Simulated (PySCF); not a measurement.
**CH6ClGaSi: NMR shifts at several levels of theory**

How much do the NMR shifts of CH6ClGaSi (`Cl[SiH2][CH2][GaH2]`) depend on the level of theory, and what does each level cost?

Computed with PySCF 2.14.0, with density-fitted response routines of our own, on a single molecule in the gas phase. Atoms count from 0, in the outputs and in this text.

### Step 1. Starting geometry

10 atoms, charge 0, multiplicity 1; geometry from: GFN2-xTB. The atoms were then displaced at random by about 0.01 Å, so the start is not that level's minimum.

Bonds of the start (Å): Cl0–Si1 2.21, Si1–C2 1.87, C2–Ga3 2.12, Si1–H4 1.45, Si1–H5 1.46, C2–H6 1.09, C2–H7 1.10, Ga3–H8 1.57, Ga3–H9 1.53.

### Step 2. Optimising the geometry at PBE0-D3(BJ)/def2-SVP

Job settings and geometry (Å):

```
{"job": {"xc": "PBE0", "basis": "def2-SVP", "d3": "d3bj", "grid": 1, "shake": 0.01, "kind": "geom"}, "charge": 0, "multiplicity": 1}
Cl    -0.264730    -1.972160     0.228220
Si    -1.384350    -0.146520    -0.330470
C      0.031530     1.059790    -0.165550
Ga     1.473790    -0.377770     0.417650
H     -2.445310    -0.159420     0.663610
H     -1.866730    -0.509800    -1.658870
H     -0.142130     1.839760     0.583120
H      0.288840     1.580120    -1.102400
H      1.855130    -0.464860     1.940810
H      2.504400    -0.870070    -0.597180
```

The run is started by

```
$ OMP_NUM_THREADS=1 python probes_run.py task.json out
```

The driver reads the jobs from task.json and runs them one after another.

Log:

```text
step   0  E = -2715.20932304  max force = 0.029251
step   1  E = -2715.21966387  max force = 0.008654
step   2  E = -2715.22014966  max force = 0.004247
step   3  E = -2715.22033013  max force = 0.002412
step   4  E = -2715.22045624  max force = 0.002486
step   5  E = -2715.22056814  max force = 0.002399
step   6  E = -2715.22062041  max force = 0.000943
step   7  E = -2715.22063116  max force = 0.000458
step   8  E = -2715.22063161  max force = 0.000419
optimisation converged
```

It took 46 s on 1 thread of Arm Neoverse V2, shared host; peak memory 0.46 GiB.

Step by step:

```
step  energy from step 0 (eV)  largest force component (eV/Å)
   0                   0.0000                          1.5041
   1                  -0.2814                          0.4450
   2                  -0.2946                          0.2184
   3                  -0.2995                          0.1240
   4                  -0.3029                          0.1278
   5                  -0.3060                          0.1234
   6                  -0.3074                          0.0485
   7                  -0.3077                          0.0236
   8                  -0.3077                          0.0215
```

Distances of close pairs at the start and the end, largest changes first:

```csv
bond,before (Å),after (Å),change (Å)
Cl0–Ga3,2.367,2.777,+0.411
C2–Ga3,2.118,2.011,-0.107
Cl0–Si1,2.213,2.140,-0.073
Ga3–H9,1.528,1.568,+0.040
Si1–H4,1.454,1.489,+0.035
Si1–H5,1.459,1.489,+0.030
Si1–C2,1.867,1.845,-0.023
C2–H6,1.095,1.101,+0.006
```

The final coordinates are the input of the step that follows.

| at the end point | value |
| --- | --- |
| point group (found at 0.08 Å tolerance) | Cs |
| rotational constants (GHz, main isotopes) | 3.995, 1.918, 1.355 |
| dipole moment (D) | 2.23 |

### Step 3. NMR shieldings: PBE0/6-31G*

Job settings and geometry (Å):

```
{"job": {"kind": "nmr", "xc": "PBE0", "basis": "6-31G*", "pop": true}, "charge": 0, "multiplicity": 1}
Cl    -0.270995    -2.133076     0.257677
Si    -1.322174    -0.347182    -0.277448
C     -0.022263     0.957609    -0.173835
Ga     1.595160    -0.082315     0.416532
H     -2.428405    -0.242994     0.713696
H     -1.868658    -0.621199    -1.635081
H     -0.285731     1.728378     0.566272
H      0.151333     1.430574    -1.152262
H      1.905502    -0.138161     1.952886
H      2.595778    -0.568185    -0.689025
```

With the program's defaults for keys left out, this is: GIAO PBE0/6-31G* NMR shielding, non-relativistic, gas phase.

Log:

```text
coarse grid: 40160 points
cycle   1  E = -2715.3425525693  dE = -3.884e-01  |g| = 5.737e-01  |ddm| = 2.809e+00
cycle   2  E = -2715.3167306449  dE =  2.582e-02  |g| = 7.066e-01  |ddm| = 9.669e-01
cycle   3  E = -2715.4002603157  dE = -8.353e-02  |g| = 3.380e-02  |ddm| = 5.411e-01
cycle   4  E = -2715.4005130162  dE = -2.527e-04  |g| = 1.787e-02  |ddm| = 6.787e-02
cycle   5  E = -2715.4006148728  dE = -1.019e-04  |g| = 3.199e-03  |ddm| = 2.510e-02
cycle   6  E = -2715.4006169910  dE = -2.118e-06  |g| = 1.102e-03  |ddm| = 3.170e-03
final grid: 80408 points
cycle   7  E = -2715.4006259221  dE =  1.518e-07  |g| = 1.443e-03  |ddm| = 2.491e-03
cycle   8  E = -2715.4006255753  dE =  3.468e-07  |g| = 1.906e-03  |ddm| = 2.929e-03
cycle   9  E = -2715.4006263915  dE = -8.162e-07  |g| = 8.581e-05  |ddm| = 1.646e-03
cycle  10  E = -2715.4006263937  dE = -2.243e-09  |g| = 8.380e-06  |ddm| = 1.146e-04
cycle  11  E = -2715.4006263938  dE = -2.547e-11  |g| = 2.808e-06  |ddm| = 1.166e-05
converged SCF energy = -2715.4006263938

GIAO shielding tensors (ppm)
atom      isotropic    diamagn.    paramagn.     s11        s22        s33       span
  0 Cl     974.245    1148.893    -174.648    874.704    985.563   1062.468    187.764
  1 Si     387.049     879.672    -492.623    319.625    409.724    431.799    112.174
  2 C      194.341     245.498     -51.157    164.083    200.967    217.974     53.891
  3 Ga    1515.987    2641.824   -1125.838   1473.013   1493.603   1581.344    108.330
  4 H       26.234      28.447      -2.213     22.298     24.733     31.671      9.373
  5 H       26.237      28.420      -2.183     22.271     24.733     31.708      9.436
  6 H       31.389      28.496       2.893     27.296     27.951     38.920     11.624
  7 H       31.348      28.497       2.852     27.273     27.968     38.805     11.532
  8 H       25.712      28.297      -2.585     19.251     21.991     35.895     16.644
  9 H       25.714      28.284      -2.571     19.245     21.986     35.910     16.666
```

Run time: 8.9 s. Hardware: 1 thread of Arm Neoverse V2, shared host; peak memory 0.51 GiB.

The references, computed at this level on geometries of the same kind, shield at (ppm): ¹H TMS 31.96, ¹³C TMS 194.1, ²⁹Si TMS 418.1, ⁷¹Ga GaH4- 1880, ³⁵Cl HCl 930. Their shielding less the atom's gives the shift. The references are single molecules in the gas phase. Shifts against hydride references such as AlH4− lie on their own scale. Atoms listed in one row are averaged.

```
 atoms                                 environment  σ (ppm)  δ (ppm)
    C2                 sp3 CH2 bonded to Ga and Si    194.3     -0.2
H8, H9                hydrogen on a Ga bonded to C    25.71     6.25
H4, H5       hydrogen on a silicon bonded to C, Cl    26.24     5.73
H6, H7  hydrogen on an sp3 CH2 bonded to Ga and Si    31.37     0.59
   Cl0                       chlorine bonded to Si      974      -44
   Si1                silicon bonded to C, Cl, 2 H    387.0     31.0
   Ga3                         Ga bonded to C, 2 H     1516      364
```

Charges from the same density, by scheme (e):

| atoms | Mulliken | IAO | Hirshfeld | ESP fit |
| --- | --- | --- | --- | --- |
| Cl0 | -0.27 | -0.27 | -0.10 | -0.18 |
| Si1 | 0.56 | 0.80 | 0.34 | 0.28 |
| C2 | -0.70 | -0.86 | -0.27 | -0.37 |
| Ga3 | -0.02 | 0.44 | 0.30 | 0.39 |

Mayer bond orders: Cl0–Si1 0.80, Si1–C2 1.00, C2–Ga3 0.93.

### Step 4. NMR shieldings: PBE0/def2-SVP

The job, as its differences from that of step 3:

```diff
@@ -1,2 +1,2 @@
-{"job": {"kind": "nmr", "xc": "PBE0", "basis": "6-31G*", "pop": true}, "charge": 0, "multiplicity": 1}
+{"job": {"kind": "nmr", "xc": "PBE0", "basis": "def2-SVP", "pop": true}, "charge": 0, "multiplicity": 1}
 Cl    -0.270995    -2.133076     0.257677
```

Method: GIAO PBE0/def2-SVP NMR shielding, non-relativistic, gas phase.

Log:

```text
coarse grid: 40160 points
cycle   1  E = -2715.1570439288  dE = -4.331e-01  |g| = 5.528e-01  |ddm| = 2.998e+00
cycle   2  E = -2715.1339296907  dE =  2.311e-02  |g| = 6.642e-01  |ddm| = 9.512e-01
cycle   3  E = -2715.2117693806  dE = -7.784e-02  |g| = 3.504e-02  |ddm| = 5.365e-01
cycle   4  E = -2715.2120412223  dE = -2.718e-04  |g| = 1.932e-02  |ddm| = 6.732e-02
cycle   5  E = -2715.2121503892  dE = -1.092e-04  |g| = 3.151e-03  |ddm| = 2.453e-02
cycle   6  E = -2715.2121524772  dE = -2.088e-06  |g| = 1.056e-03  |ddm| = 3.484e-03
final grid: 80408 points
cycle   7  E = -2715.2121280383  dE =  9.031e-08  |g| = 1.322e-03  |ddm| = 2.568e-03
cycle   8  E = -2715.2121278171  dE =  2.212e-07  |g| = 1.679e-03  |ddm| = 2.830e-03
cycle   9  E = -2715.2121284182  dE = -6.011e-07  |g| = 9.408e-05  |ddm| = 1.538e-03
cycle  10  E = -2715.2121284208  dE = -2.609e-09  |g| = 7.179e-06  |ddm| = 1.221e-04
cycle  11  E = -2715.2121284208  dE =  2.728e-12  |g| = 3.041e-06  |ddm| = 1.150e-05
converged SCF energy = -2715.2121284208

GIAO shielding tensors (ppm)
atom      isotropic    diamagn.    paramagn.     s11        s22        s33       span
  0 Cl     993.172    1148.046    -154.874    898.945    991.775   1088.796    189.851
  1 Si     401.474     878.891    -477.417    336.478    413.987    453.956    117.478
  2 C      195.608     247.283     -51.675    165.582    202.539    218.703     53.121
  3 Ga    1455.128    2637.656   -1182.528   1384.433   1423.885   1557.066    172.633
  4 H       25.688      28.259      -2.571     21.669     24.221     31.174      9.505
  5 H       25.687      28.221      -2.534     21.642     24.208     31.212      9.570
  6 H       30.600      29.558       1.042     26.678     27.115     38.007     11.329
  7 H       30.556      29.558       0.999     26.655     27.122     37.892     11.236
  8 H       25.540      28.321      -2.781     19.467     21.872     35.281     15.814
  9 H       25.542      28.311      -2.769     19.465     21.871     35.291     15.827
```

Wall time 9.6 s (1 thread of Arm Neoverse V2, shared host); peak memory 0.72 GiB.

This run: δ C2 -1.9, Cl0 -25, Si1 5.7, Ga3 364, H8 5.80, H4 5.65 ppm (means over like atoms).

### Step 5. NMR shieldings: PBE0/def2-TZVP

The job, as its differences from that of step 4:

```diff
@@ -1,2 +1,2 @@
-{"job": {"kind": "nmr", "xc": "PBE0", "basis": "def2-SVP", "pop": true}, "charge": 0, "multiplicity": 1}
+{"job": {"kind": "nmr", "xc": "PBE0", "basis": "def2-TZVP", "pop": true}, "charge": 0, "multiplicity": 1}
 Cl    -0.270995    -2.133076     0.257677
```

Level: GIAO PBE0/def2-TZVP NMR shielding, non-relativistic, gas phase.

Log:

```text
coarse grid: 40160 points
cycle   1  E = -2715.6889087566  dE = -3.941e-01  |g| = 7.927e-01  |ddm| = 2.357e+00
cycle   2  E = -2715.6415481974  dE =  4.736e-02  |g| = 1.029e+00  |ddm| = 9.403e-01
cycle   3  E = -2715.7630759680  dE = -1.215e-01  |g| = 3.562e-02  |ddm| = 5.463e-01
cycle   4  E = -2715.7632680806  dE = -1.921e-04  |g| = 2.330e-02  |ddm| = 5.066e-02
cycle   5  E = -2715.7634032804  dE = -1.352e-04  |g| = 4.440e-03  |ddm| = 2.122e-02
cycle   6  E = -2715.7634071275  dE = -3.847e-06  |g| = 1.494e-03  |ddm| = 3.658e-03
final grid: 80408 points
cycle   7  E = -2715.7633822989  dE =  4.070e-07  |g| = 2.055e-03  |ddm| = 2.732e-03
cycle   8  E = -2715.7633813216  dE =  9.773e-07  |g| = 2.910e-03  |ddm| = 3.395e-03
cycle   9  E = -2715.7633832674  dE = -1.946e-06  |g| = 1.085e-04  |ddm| = 1.998e-03
cycle  10  E = -2715.7633832701  dE = -2.677e-09  |g| = 1.222e-05  |ddm| = 9.830e-05
cycle  11  E = -2715.7633832702  dE = -3.911e-11  |g| = 3.947e-06  |ddm| = 1.014e-05
converged SCF energy = -2715.7633832702

GIAO shielding tensors (ppm)
atom      isotropic    diamagn.    paramagn.     s11        s22        s33       span
  0 Cl     934.697    1148.470    -213.772    831.272    948.144   1024.677    193.405
  1 Si     325.600     876.921    -551.321    255.798    346.533    374.468    118.671
  2 C      187.695     244.472     -56.776    154.799    195.021    213.266     58.467
  3 Ga    1345.513    2640.328   -1294.816   1284.656   1287.197   1464.686    180.030
  4 H       25.540      28.291      -2.751     21.636     24.153     30.831      9.195
  5 H       25.540      28.265      -2.725     21.608     24.148     30.863      9.255
  6 H       30.682      28.792       1.890     26.981     27.361     37.703     10.723
  7 H       30.639      28.794       1.845     26.962     27.368     37.587     10.624
  8 H       25.561      27.869      -2.309     19.652     21.986     35.044     15.392
  9 H       25.562      27.861      -2.299     19.648     21.986     35.051     15.403
```

It took 21 s on 1 thread of Arm Neoverse V2, shared host; peak memory 0.9 GiB.

This run: δ C2 -1.0, Cl0 -2, Si1 6.0, Ga3 400, H4 5.94, H8 5.92 ppm (means over like atoms).

(Continued in part 2 of 2.)
